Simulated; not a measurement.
# Hg4TeO: from a guess to a relaxed structure

Aim: relax a trial structure of Hg4TeO and see where it ends.

Computed with an electronic-structure code (DFT PBE, scalar-relativistic, plane waves, PAW, unless a step's input says otherwise).

### Step 1. Starting point

Symmetry: P4/mmm, No. 123, tetragonal system. Conventional cell: a = 4.446 Å, b = 4.446 Å, c = 6.288 Å, α = 90.00°, β = 90.00°, γ = 90.00°. Around Hg (site symmetry 2mm) lie 2 Te at 2.72 Å and 2 O at 2.72 Å. Around Te (site symmetry 4/mmm) lie 8 Hg at 2.72 Å. O (site symmetry 4/mmm) is surrounded by 8 Hg at 2.72 Å.

As a file:

```
Hg Te O
1.0
     4.44629    0.00000    0.00000
     0.00000    4.44629    0.00000
     0.00000    0.00000    6.28800
Hg Te O
4 1 1
Cartesian
  2.2231 0.0000 1.5720
  0.0000 2.2231 4.7160
  2.2231 0.0000 4.7160
  0.0000 2.2231 1.5720
  0.0000 0.0000 0.0000
  2.2231 2.2231 3.1440
```

The cell is invented: ordered mixture on the anion sites of antifluorite (P4/mmm, No. 123). The dimensions are guesses.

### Step 2. A first look at the guess

Input file input.yaml:

```yaml
crystal:
  lattice:
    - [4.44628935, 0.0, 0.0]
    - [0.0, 4.44628935, 0.0]
    - [0.0, 0.0, 6.2880027]
  atoms:
    - { symbol: Hg, position: [0.5, 0.0, 0.25] }
    - { symbol: Hg, position: [0.0, 0.5, 0.75] }
    - { symbol: Hg, position: [0.5, 0.0, 0.75] }
    - { symbol: Hg, position: [0.0, 0.5, 0.25] }
    - { symbol: Te, position: [0.0, 0.0, 0.0] }
    - { symbol: O, position: [0.5, 0.5, 0.5] }
basis:
  ecutwfc: 420
kpoints:
  mp_grid: { grid: [4, 4, 4] }
hamiltonian:
  xc: pbe
scf:
  occupations: { method: gaussian, width: 0.1 }
  lower_state_search: "off"
output:
  forces: true
  stress: true
  eigenvalues: true
```

The run is started by

```sh
> dft run input.yaml --threads 1 --pin off --max-ram 2048MiB --backend cpu --events-out ev --progress --plain --runs-dir out
```

Log (excerpt; [...] marks lines left out):

```text
[...]
SCF converged after 8 iterations
Free energy (F): -62795.463788 eV
[...]
E sigma→0 (E₀):  -62795.458226 eV
Entropy (-TS):   -0.011125 eV (-1.854 meV/atom)
Fermi energy:    14.714726 eV
[...]
--- Forces (eV/Å), atoms counted from 1 ---
  atom   1  Hg     0.00000000     0.00000000     2.49547992
  atom   2  Hg     0.00000000     0.00000000    -2.49547992
  atom   3  Hg     0.00000000     0.00000000    -2.49547992
  atom   4  Hg     0.00000000     0.00000000     2.49547992
  atom   5  Te    -0.00000000    -0.00000000     0.00000000
  atom   6  O      0.00000000     0.00000000     0.00000000
[...]
--- Stress (GPa, compression-positive) ---
       18.403181       0.000000       0.000000
        0.000000      18.403181       0.000000
        0.000000       0.000000      17.188390
  P = ⅓ Tr σ = 17.9983 GPa (179.983 kbar)
--- Band table (eV; the first three rows and the last of 18) ---
[...]
```

It took 6.9 s on 1 thread of Arm Neoverse V2, shared host; peak memory 0.42 GiB.

From the probe: pressure 18.0 GPa, largest force 2.50 eV/Å, gap on this mesh none (metal). A cheap, loose relaxation comes first.

### Step 3. Coarse relaxation

input.yaml: that of step 2 with these lines changed.

```diff
@@ -25 +25,6 @@
   eigenvalues: true
+relax:
+  adjacent_minimum: "off"
+  f_tol: 0.04
+  max_steps: 70
+  cell: { stress_tol: 0.4 }
```

The run is started by

```sh
> dft run input.yaml --threads 1 --pin off --max-ram 2048MiB --backend cpu --events-out ev --progress --plain --runs-dir out
```

Log:

```text
Warning: RAYON_NUM_THREADS=1 ignored (pool sized by the plan → 1); use --threads N
Engine: dft, aarch64-unknown-linux-gnu
Pseudopotentials: kind: paw
Pseudopotential: Hg, paw, valence charge 20, recommended cutoff 420 eV (normal), Hg.paw
Pseudopotential: Te, paw, valence charge 16, recommended cutoff 420 eV (normal), Te.paw
Pseudopotential: O, paw, valence charge 6, recommended cutoff 420 eV (normal), O.paw
Functional definition: PBE
  parameter kappa = 0.804
  parameter beta = 0.06672455060314922
  exchange = pbe_x(kappa = kappa, mu = beta*pi^2/3)
  correlation = pbe_c(beta = beta)
Crystal: 6 atoms, lattice volume = 124.311 Å³
Basis set: ecut = 420 eV, 2477 PW (Γ), exchange–correlation on 60×60×90 points (8 copies of the dense FFT grid, shifted against one another)
Bands: 62, of which v1, the nominal top of the filled ones, is band 51 counted from 1 (50 counted from 0)
Symmetry: 16 space group operations
Space group: P4/mmm (ITA 123), of the structure as read, at distance tolerance 5.0e-5 Å
k-points: 18 of 64
Non-local potential: Hg, projectors of the file, l = 0: 3, l = 1: 2, l = 2: 2, l = 3: 1
Non-local potential: Te, projectors of the file, l = 0: 2, l = 1: 2, l = 2: 2, l = 3: 2
Non-local potential: O, projectors of the file, l = 0: 2, l = 1: 2, l = 2: 1
PAW form: soft (Blöchl's): semilocal exchange-correlation on the pseudo side does not see the compensation charge
PAW one-centre angular grid: Hg, 590 points (default); XC on 64 Gauss nodes
PAW one-centre angular grid: Te, 590 points (default); XC on 64 Gauss nodes
PAW one-centre angular grid: O, 110 points (default); XC on 64 Gauss nodes
Initial density: superposition of atomic densities (neutral atoms: chi_scale 0, normalization atom), corrected by the library's trained network
Initial wavefunctions: pseudopotential atomic-orbital guess
Functional: x = pbe(κ = 0.804, μ = 0.2195149727645171), c = pbe(β = 0.06672455060314922)
SCF iter   1: F=—  HF=-62795.473213 eV  |F-HF|=—  |Δ(HF+E_count)|=         —  Δρ=6.85e-3  dr2=1.08e-1  ethr=1.77e-3  ⟨swp⟩=7.1  Hψ=4558  notcnv=0  defer=15
preconditioner: auto → LDOS  [metal: Δε(μ)=0.096 eV  Ē_g=11.642 eV  σ=0.100 eV  W_gap=0.50  n_scr=36 (ndim 8)  ℏωp=25.8 eV  f_vac=0.064  D(μ)=1.75/eV (n_scr^D=6)  β→1.0]
SCF iter   2: F=—  HF=-62795.524985 eV  |F-HF|=—  |Δ(HF+E_count)|=   5.18e-2  Δρ=1.95e-2  dr2=7.34e-1  ethr=1.06e-4  ⟨swp⟩=2.0  Hψ=1958  notcnv=0  defer=55
SCF iter   3: F=—  HF=-62795.464052 eV  |F-HF|=—  |Δ(HF+E_count)|=   6.09e-2  Δρ=1.32e-3  dr2=2.46e-3  ethr=1.06e-4  ⟨swp⟩=2.1  Hψ=1691  notcnv=0  defer=55
SCF iter   4: F=—  HF=-62795.463995 eV  |F-HF|=—  |Δ(HF+E_count)|=   5.68e-5  Δρ=4.08e-4  dr2=6.36e-4  ethr=2.42e-6  ⟨swp⟩=2.0  Hψ=1839  notcnv=0  defer=24
SCF iter   5: F=—  HF=-62795.463870 eV  |F-HF|=—  |Δ(HF+E_count)|=   1.26e-4  Δρ=1.42e-4  dr2=5.13e-5  ethr=6.23e-7  ⟨swp⟩=2.0  Hψ=1554  notcnv=0  defer=24
SCF iter   6: F=—  HF=-62795.463788 eV  |F-HF|=—  |Δ(HF+E_count)|=   8.17e-5  Δρ=3.03e-5  dr2=1.83e-6  ethr=5.03e-8  ⟨swp⟩=2.0  Hψ=1580  notcnv=0  defer=24
SCF iter   7: F=—  HF=-62795.463788 eV  |F-HF|=—  |Δ(HF+E_count)|=   5.65e-7  Δρ=9.84e-6  dr2=1.89e-7  ethr=1.79e-9  ⟨swp⟩=2.0  Hψ=1678  notcnv=0  defer=24
SCF iter   8: F=-62795.463788 eV  HF=-62795.463788 eV  |F-HF|=5.43e-9  |Δ(HF+E_count)|=   1.59e-9  Δρ=2.77e-6  dr2=1.17e-8  ethr=9.80e-11  ⟨swp⟩=10.6  Hψ=4923  notcnv=0
SCF 1 converged in 8 iterations: F = -62795.463788 eV  dr2 = 1.17e-8
relax step   1: F+E_penalty+E_count = -62795.46378846 eV  Δ(F+E_penalty+E_count) = +0.000e0 eV  max|allowed force component| = 2.495e0 eV/Å  Δτ_max = 0.0000 Å  P = +17.998 GPa  Ω = 124.311 Å³  (8 SCF iters, dr2 threshold 1.00e-7 eV, accepted)
Crystal: 6 atoms, lattice volume = 140.606 Å³
Basis set: ecut = 420 eV, 2757 PW (Γ), exchange–correlation on 60×60×90 points (8 copies of the dense FFT grid, shifted against one another)
Initial density: handed on by an earlier stage of this run
Initial wavefunctions: those handed on with the density
iter 1 solved again at ethr=2.28e-4 eV; its pass at ethr=3.10e-3 eV (dr2=2.33e-1 eV) is discarded
SCF iter   1: F=—  HF=-62797.634467 eV  |F-HF|=—  |Δ(HF+E_count)|=         —  Δρ=1.33e-2  dr2=2.28e-1  ethr=2.28e-4  ⟨swp⟩=1.8  Hψ=5727  notcnv=0
preconditioner: auto → LDOS  [metal: Δε(μ)=0.107 eV  Ē_g=11.001 eV  σ=0.100 eV  W_gap=0.48  n_scr=36 (ndim 8)  ℏωp=24.3 eV  f_vac=0.084  D(μ)=2.31/eV (n_scr^D=14)  β→1.0]
SCF iter   2: F=—  HF=-62797.651754 eV  |F-HF|=—  |Δ(HF+E_count)|=   1.73e-2  Δρ=1.06e-2  dr2=2.69e-1  ethr=2.24e-4  ⟨swp⟩=2.9  Hψ=2306  notcnv=0
SCF iter   3: F=—  HF=-62797.581902 eV  |F-HF|=—  |Δ(HF+E_count)|=   6.99e-2  Δρ=1.39e-3  dr2=1.98e-3  ethr=2.24e-4  ⟨swp⟩=2.1  Hψ=1943  notcnv=0  defer=57
SCF iter   4: F=—  HF=-62797.581796 eV  |F-HF|=—  |Δ(HF+E_count)|=   1.06e-4  Δρ=5.05e-4  dr2=3.88e-4  ethr=1.94e-6  ⟨swp⟩=2.1  Hψ=1845  notcnv=0  defer=57
SCF iter   5: F=—  HF=-62797.581928 eV  |F-HF|=—  |Δ(HF+E_count)|=   1.31e-4  Δρ=1.02e-4  dr2=9.30e-6  ethr=3.81e-7  ⟨swp⟩=2.0  Hψ=1601  notcnv=0  defer=57
SCF iter   6: F=—  HF=-62797.581937 eV  |F-HF|=—  |Δ(HF+E_count)|=   9.43e-6  Δρ=3.25e-5  dr2=1.30e-6  ethr=9.12e-9  ⟨swp⟩=2.0  Hψ=1898  notcnv=0  defer=57
SCF iter   7: F=-62797.581937 eV  HF=-62797.581937 eV  |F-HF|=2.40e-8  |Δ(HF+E_count)|=   1.60e-7  Δρ=9.40e-6  dr2=1.65e-7  ethr=5.88e-10  ⟨swp⟩=9.4  Hψ=4830  notcnv=0
SCF 2 converged in 7 iterations: F = -62797.581937 eV  dr2 = 1.65e-7
relax step   2: F+E_penalty+E_count = -62797.58193725 eV  Δ(F+E_penalty+E_count) = -2.118e0 eV  max|allowed force component| = 4.447e-1 eV/Å  Δτ_max = 0.1969 Å  P = +4.299 GPa  Ω = 140.606 Å³  energy of the carried Pulay correction = -1.432e-2 eV  (7 SCF iters, dr2 threshold 6.00e-7 eV, accepted)
Crystal: 6 atoms, lattice volume = 146.404 Å³
Basis set: ecut = 420 eV, 2863 PW (Γ), exchange–correlation on 60×60×90 points (8 copies of the dense FFT grid, shifted against one another)
iter 1 solved again at ethr=6.13e-6 eV; its pass at ethr=3.10e-3 eV (dr2=6.26e-3 eV) is discarded
SCF iter   1: F=—  HF=-62797.779012 eV  |F-HF|=—  |Δ(HF+E_count)|=         —  Δρ=3.62e-3  dr2=6.47e-3  ethr=6.13e-6  ⟨swp⟩=3.0  Hψ=5861  notcnv=0
preconditioner: auto → LDOS  [insulator: Δε(μ)=0.107 eV  Ē_g=10.704 eV  σ=0.100 eV  W_gap=0.51  n_scr=36 (ndim 8)  ℏωp=23.8 eV  f_vac=0.092  D(μ)=2.37/eV (n_scr^D=14)  ε∞_Penn≈5.9  β→1.0]
SCF iter   2: F=—  HF=-62797.779042 eV  |F-HF|=—  |Δ(HF+E_count)|=   2.94e-5  Δρ=1.47e-3  dr2=3.53e-3  ethr=6.13e-6  ⟨swp⟩=2.2  Hψ=1964  notcnv=0
SCF iter   3: F=—  HF=-62797.778068 eV  |F-HF|=—  |Δ(HF+E_count)|=   9.74e-4  Δρ=4.65e-4  dr2=4.12e-4  ethr=3.46e-6  ⟨swp⟩=2.0  Hψ=1961  notcnv=0
SCF iter   4: F=—  HF=-62797.778097 eV  |F-HF|=—  |Δ(HF+E_count)|=   2.92e-5  Δρ=1.14e-4  dr2=1.53e-5  ethr=4.04e-7  ⟨swp⟩=2.0  Hψ=1582  notcnv=0
SCF iter   5: F=—  HF=-62797.778093 eV  |F-HF|=—  |Δ(HF+E_count)|=   3.92e-6  Δρ=2.14e-5  dr2=7.35e-7  ethr=1.50e-8  ⟨swp⟩=2.0  Hψ=1626  notcnv=0
SCF iter   6: F=-62797.778093 eV  HF=-62797.778093 eV  |F-HF|=4.90e-8  |Δ(HF+E_count)|=   4.01e-7  Δρ=5.28e-6  dr2=3.34e-8  ethr=5.88e-10  ⟨swp⟩=5.9  Hψ=4398  notcnv=0
SCF 3 converged in 6 iterations: F = -62797.778093 eV  dr2 = 3.34e-8
relax step   3: F+E_penalty+E_count = -62797.77809347 eV  Δ(F+E_penalty+E_count) = -1.962e-1 eV  max|allowed force component| = 9.977e-2 eV/Å  Δτ_max = 0.0543 Å  P = +1.594 GPa  Ω = 146.404 Å³  energy of the carried Pulay correction = -1.900e-2 eV  (6 SCF iters, dr2 threshold 6.00e-7 eV, accepted)
[... 10 lines left out ...]
relax step   4: F+E_penalty+E_count = -62797.80786035 eV  Δ(F+E_penalty+E_count) = -2.977e-2 eV  max|allowed force component| = 5.284e-2 eV/Å  Δτ_max = 0.0181 Å  P = +0.005 GPa  Ω = 150.331 Å³  energy of the carried Pulay correction = -2.206e-2 eV  (5 SCF iters, dr2 threshold 6.00e-7 eV, accepted)
[... 9 lines left out ...]
relax step   5: F+E_penalty+E_count = -62797.80958352 eV  Δ(F+E_penalty+E_count) = -1.723e-3 eV  max|allowed force component| = 2.381e-2 eV/Å  Δτ_max = 0.0128 Å  P = -0.009 GPa  Ω = 150.278 Å³  energy of the carried Pulay correction = -2.202e-2 eV  (5 SCF iters, dr2 threshold 1.74e-7 eV, accepted)
[... 12 lines left out ...]
relax step   6: F+E_penalty+E_count = -62797.86416491 eV  Δ(F+E_penalty+E_count) = -5.458e-2 eV  max|allowed force component| = 2.531e-2 eV/Å  Δτ_max = 0.0000 Å  P = +0.477 GPa  Ω = 150.278 Å³  stress off target by 8.76e-1 GPa  SCF on the basis re-selected at this cell (its energy is not comparable with the rows above)  (7 SCF iters)
[... 10 lines left out ...]
relax step   7: F+E_penalty+E_count = -62797.86737421 eV  Δ(F+E_penalty+E_count) = -3.209e-3 eV  max|allowed force component| = 7.821e-3 eV/Å  Δτ_max = 0.0027 Å  P = +0.047 GPa  Ω = 151.445 Å³  energy of the carried Pulay correction = -9.193e-4 eV  (4 SCF iters, dr2 threshold 6.00e-7 eV, accepted)
iter 1 solved again at ethr=1.03e-7 eV; its pass at ethr=3.10e-3 eV (dr2=1.05e-4 eV) is discarded
SCF iter   1: F=—  HF=-62797.867906 eV  |F-HF|=—  |Δ(HF+E_count)|=         —  Δρ=1.19e-4  dr2=1.08e-6  ethr=1.03e-7  ⟨swp⟩=3.9  Hψ=7182  notcnv=0
preconditioner: auto → LDOS  [metal: Δε(μ)=0.098 eV  Ē_g=10.530 eV  σ=0.100 eV  W_gap=0.49  n_scr=36 (ndim 8)  ℏωp=23.4 eV  f_vac=0.099  D(μ)=2.35/eV (n_scr^D=14)  β→1.0]
SCF iter   2: F=—  HF=-62797.868354 eV  |F-HF|=—  |Δ(HF+E_count)|=   4.48e-4  Δρ=2.04e-5  dr2=7.33e-7  ethr=1.06e-9  ⟨swp⟩=2.1  Hψ=1664  notcnv=0
SCF iter   3: F=—  HF=-62797.868354 eV  |F-HF|=—  |Δ(HF+E_count)|=   4.32e-7  Δρ=5.23e-6  dr2=3.35e-8  ethr=7.19e-10  ⟨swp⟩=2.1  Hψ=1650  notcnv=0
SCF iter   4: F=—  HF=-62797.868354 eV  |F-HF|=—  |Δ(HF+E_count)|=   3.53e-7  Δρ=2.19e-6  dr2=9.49e-9  ethr=3.28e-11  ⟨swp⟩=2.0  Hψ=1964  notcnv=0
SCF iter   5: F=-62797.868354 eV  HF=-62797.868354 eV  |F-HF|=3.93e-10  |Δ(HF+E_count)|=   2.15e-9  Δρ=4.47e-7  dr2=3.07e-10  ethr=3.76e-12  ⟨swp⟩=7.0  Hψ=4284  notcnv=0
SCF 8 converged in 5 iterations: F = -62797.868354 eV  dr2 = 3.07e-10
relax step   8: F+E_penalty+E_count = -62797.86835429 eV  Δ(F+E_penalty+E_count) = -9.801e-4 eV  max|allowed force component| = 7.820e-3 eV/Å  Δτ_max = 0.0000 Å  P = +0.045 GPa  Ω = 151.445 Å³  stress off target by 1.10e-1 GPa  SCF on the basis re-selected at this cell (its energy is not comparable with the rows above)  (5 SCF iters)
basis re-selected at this cell: Δ(F+E_penalty+E_count) = -9.801e-4 eV, ΔP = -0.002 GPa vs the last step (what re-selecting the basis moved, of the pressure what is left beyond the Pulay correction that the steps carried, after the strain that the cell walked since its last selection, with what the two solves' SCF thresholds leave and, on support functions, any second-order correction that the steps lacked; it is no measure of the basis error at this ecutwfc). This SCF's stress stands 1.10e-1 GPa from its target on what of the cell is left free (relax.cell.stress_tol is 4.00e-1 GPa) and its largest allowed force component is 7.82e-3 eV/Å (relax.f_tol is 4.00e-2 eV/Å): within both
SCF converged after 5 iterations
Free energy (F): -62797.868354 eV
Harris-Foulkes:  -62797.868354 eV  (|F-HF|=3.93e-10)
Internal energy: -62797.856628 eV  (E = F + TS)
E sigma→0 (E₀):  -62797.862491 eV
Entropy (-TS):   -0.011726 eV (-1.954 meV/atom)
Fermi energy:    10.832522 eV
--- Per-component energies (eV) ---
  E_band       = -2047.682220
  E_kinetic    = 2764.974931
  E_local      = -13415.598850  (includes V_loc(G=0)·N_el)
  E_nonlocal   = 29.880561
  E_hartree    = 5999.992581
  E_xc         = -1077.083367
  E_vxc        = -1243.627171  (∫ρ·V_xc dr)
  E_paw        = -44598.462547  (= ΣΔE_a)
  E_vpaw       = -2183.303612  (= ΣTr[D̂ρ^β])
  E_aug_tail   = 0.005707  (compensation charges beyond the density's cutoff)
  E_ewald      = -12501.565643
  E_smearing   = -0.011726  (= −TS)
  E_closure    = 0.000000  (closes the sum)
  Σ components = -62797.868354   (vs F -62797.868354, Δ=0.00e0)
--- Forces (eV/Å), atoms counted from 1 ---
  atom   1  Hg     0.00000000     0.00000000    -0.00781967
  atom   2  Hg     0.00000000     0.00000000     0.00781967
  atom   3  Hg     0.00000000     0.00000000     0.00781967
  atom   4  Hg     0.00000000     0.00000000    -0.00781967
  atom   5  Te    -0.00000000    -0.00000000     0.00000000
  atom   6  O     -0.00000000    -0.00000000     0.00000000
  max |Σ_I F_I| component: 1.39e-17 eV/Å
--- Stress (GPa, compression-positive) ---
        0.012236       0.000000       0.000000
        0.000000       0.012236       0.000000
        0.000000       0.000000       0.110423
  P = ⅓ Tr σ = 0.0450 GPa (0.450 kbar)
--- Band table (eV; the first three rows and the last of 18) ---
  k-point 0: bands = ["-103.5783", "-103.5778", "-103.5771", "-103.5765", "-52.0766", "-52.0748", "-52.0748", "-52.0744", "-52.0717", "-52.0717", "-52.0376", "-52.0356", "-51.9762", "-51.9762", "-51.9731", "-51.9731", "-26.4575", "-26.4282", "-26.4282", "-26.3475", "-26.3475", "-5.7969", "-0.9322", "3.4630", "3.5638", "3.6718", "3.6718", "3.7283", "3.8445", "3.8616", "3.9424", "4.2391", "4.3714", "4.3714", "4.5772", "4.5772", "4.9678", "5.0090", "5.0090", "5.0172", "5.3540", "5.3733", "5.3947", "5.8659", "5.9790", "8.2513", "8.2513", "9.5467", "9.7364", "9.7364", "10.0858", "12.3837", "12.3923", "12.9086", "14.0618", "14.0761", "14.0761", "15.5931", "15.5931", "18.4899", "18.7341", "19.3954"]
  k-point 1: bands = ["-103.5783", "-103.5778", "-103.5771", "-103.5765", "-52.0765", "-52.0748", "-52.0748", "-52.0743", "-52.0717", "-52.0717", "-52.0377", "-52.0357", "-51.9762", "-51.9762", "-51.9731", "-51.9731", "-26.4575", "-26.4282", "-26.4282", "-26.3475", "-26.3475", "-5.7965", "-0.9173", "3.3518", "3.6558", "3.7326", "3.7420", "3.7420", "3.8572", "3.9116", "3.9353", "4.1905", "4.3650", "4.3650", "4.4814", "4.4814", "4.9685", "4.9892", "4.9892", "5.0162", "5.2439", "5.2892", "5.3544", "5.3943", "6.9350", "8.4540", "8.4540", "9.5839", "9.5936", "9.5936", "10.1887", "11.2824", "11.6152", "13.8822", "13.8822", "13.9371", "15.4458", "15.7919", "15.7919", "16.7109", "19.6988", "19.6988"]
  k-point 2: bands = ["-103.5783", "-103.5778", "-103.5771", "-103.5765", "-52.0764", "-52.0748", "-52.0748", "-52.0742", "-52.0717", "-52.0717", "-52.0378", "-52.0358", "-51.9762", "-51.9762", "-51.9731", "-51.9731", "-26.4575", "-26.4282", "-26.4282", "-26.3475", "-26.3475", "-5.7960", "-0.9022", "3.2638", "3.7372", "3.7495", "3.8423", "3.8423", "3.8524", "3.9282", "3.9881", "4.1068", "4.2788", "4.2788", "4.4387", "4.4387", "4.9687", "4.9687", "4.9695", "5.0144", "5.0414", "5.1958", "5.3549", "5.3938", "7.5688", "8.7357", "8.7357", "9.3680", "9.3680", "9.7263", "10.3703", "10.4204", "11.0600", "13.7291", "13.7291", "15.0813", "15.3333", "15.9430", "15.9430", "17.2581", "19.0535", "20.1778"]
  k-point 17: bands = ["-103.5780", "-103.5780", "-103.5768", "-103.5768", "-52.0823", "-52.0791", "-52.0753", "-52.0753", "-52.0665", "-52.0636", "-52.0368", "-52.0368", "-51.9845", "-51.9813", "-51.9690", "-51.9660", "-26.4572", "-26.4283", "-26.4283", "-26.3477", "-26.3468", "-5.7384", "-0.5367", "3.5657", "3.7831", "3.7831", "3.9054", "3.9054", "3.9724", "3.9724", "4.2860", "4.4798", "4.5102", "4.5102", "4.5168", "4.6127", "4.6127", "4.6521", "4.8953", "4.9319", "4.9319", "4.9971", "5.0919", "6.8995", "6.8995", "6.9227", "6.9227", "7.3617", "8.1417", "10.5910", "10.5910", "12.6236", "12.8842", "12.8842", "13.1019", "13.2952", "14.2149", "15.2778", "15.2778", "19.1798", "20.3759", "20.3759"]
--- Relaxed structure (6 steps of the walk, 6 accepted, 2 SCFs on fresh bases) ---
  F+E_penalty+E_count = -62797.86835429 eV   max|allowed force component| = 7.820e-3 eV/Å   (the final SCF, on the basis selected at the relaxed cell)
  cell:  # Å, volume = 151.4449 Å³
    - [4.632160144322682, 1.2868563890805748e-33, 0.0]
    - [9.436946853257549e-34, 4.632160144322682, 0.0]
    - [0.0, 0.0, 7.058094266022314]
  atoms:
    - { symbol: Hg, position: [0.5, 8.319046736325185e-37, 0.29529683128996775] }
    - { symbol: Hg, position: [2.3293330861710348e-35, 0.5, 0.7047031687100321] }
    - { symbol: Hg, position: [0.5, 1.4241080006251661e-36, 0.7047031687100321] }
    - { symbol: Hg, position: [2.3293330861710348e-35, 0.5, 0.29529683128996775] }
    - { symbol: Te, position: [-2.086811723688336e-36, -1.3677076837687063e-36, -1.1035131877260849e-18] }
    - { symbol: O, position: [0.5, 0.5, 0.5] }
```

Wall time 63 s (1 thread of Arm Neoverse V2, shared host); peak memory 0.47 GiB.

Relaxation path:

| step | E - E(step 1) (eV/cell) | largest force component (eV/Å) | pressure (GPa) | volume (Å³) |
| --- | --- | --- | --- | --- |
| 1 | 0.0000 | 2.4955 | 18.00 | 124.31 |
| 2 | -2.1181 | 0.4447 | 4.30 | 140.61 |
| 3 | -2.3143 | 0.0998 | 1.59 | 146.40 |
| 4 | -2.3441 | 0.0528 | 0.01 | 150.33 |
| 5 | -2.3458 | 0.0238 | -0.01 | 150.28 |
| 6 | -2.4004 | 0.0253 | 0.48 | 150.28 |
| 7 | -2.4036 | 0.0078 | 0.05 | 151.44 |
| 8 | -2.4046 | 0.0078 | 0.04 | 151.44 |

Step 1 is the start. Steps 6, 8 each repeat the geometry before them on a plane-wave basis chosen anew, so the energy can jump there without any move.

|  | before | after | change |
| --- | --- | --- | --- |
| a (Å) | 4.446 | 4.632 | +4.2 % |
| b (Å) | 4.446 | 4.632 | +4.2 % |
| c (Å) | 6.288 | 7.058 | +12.2 % |
| volume (Å³/atom) | 20.72 | 25.24 | +21.8 % |
| shortest distance (Å) | 2.723 | 2.730 | +0.3 % |
| space group (0.01 Å) | P4/mmm | P4/mmm | same |

Forces and stress were held to the start's 16 operations: a distortion of lower symmetry was not tested.

[end of part 1 of 3]
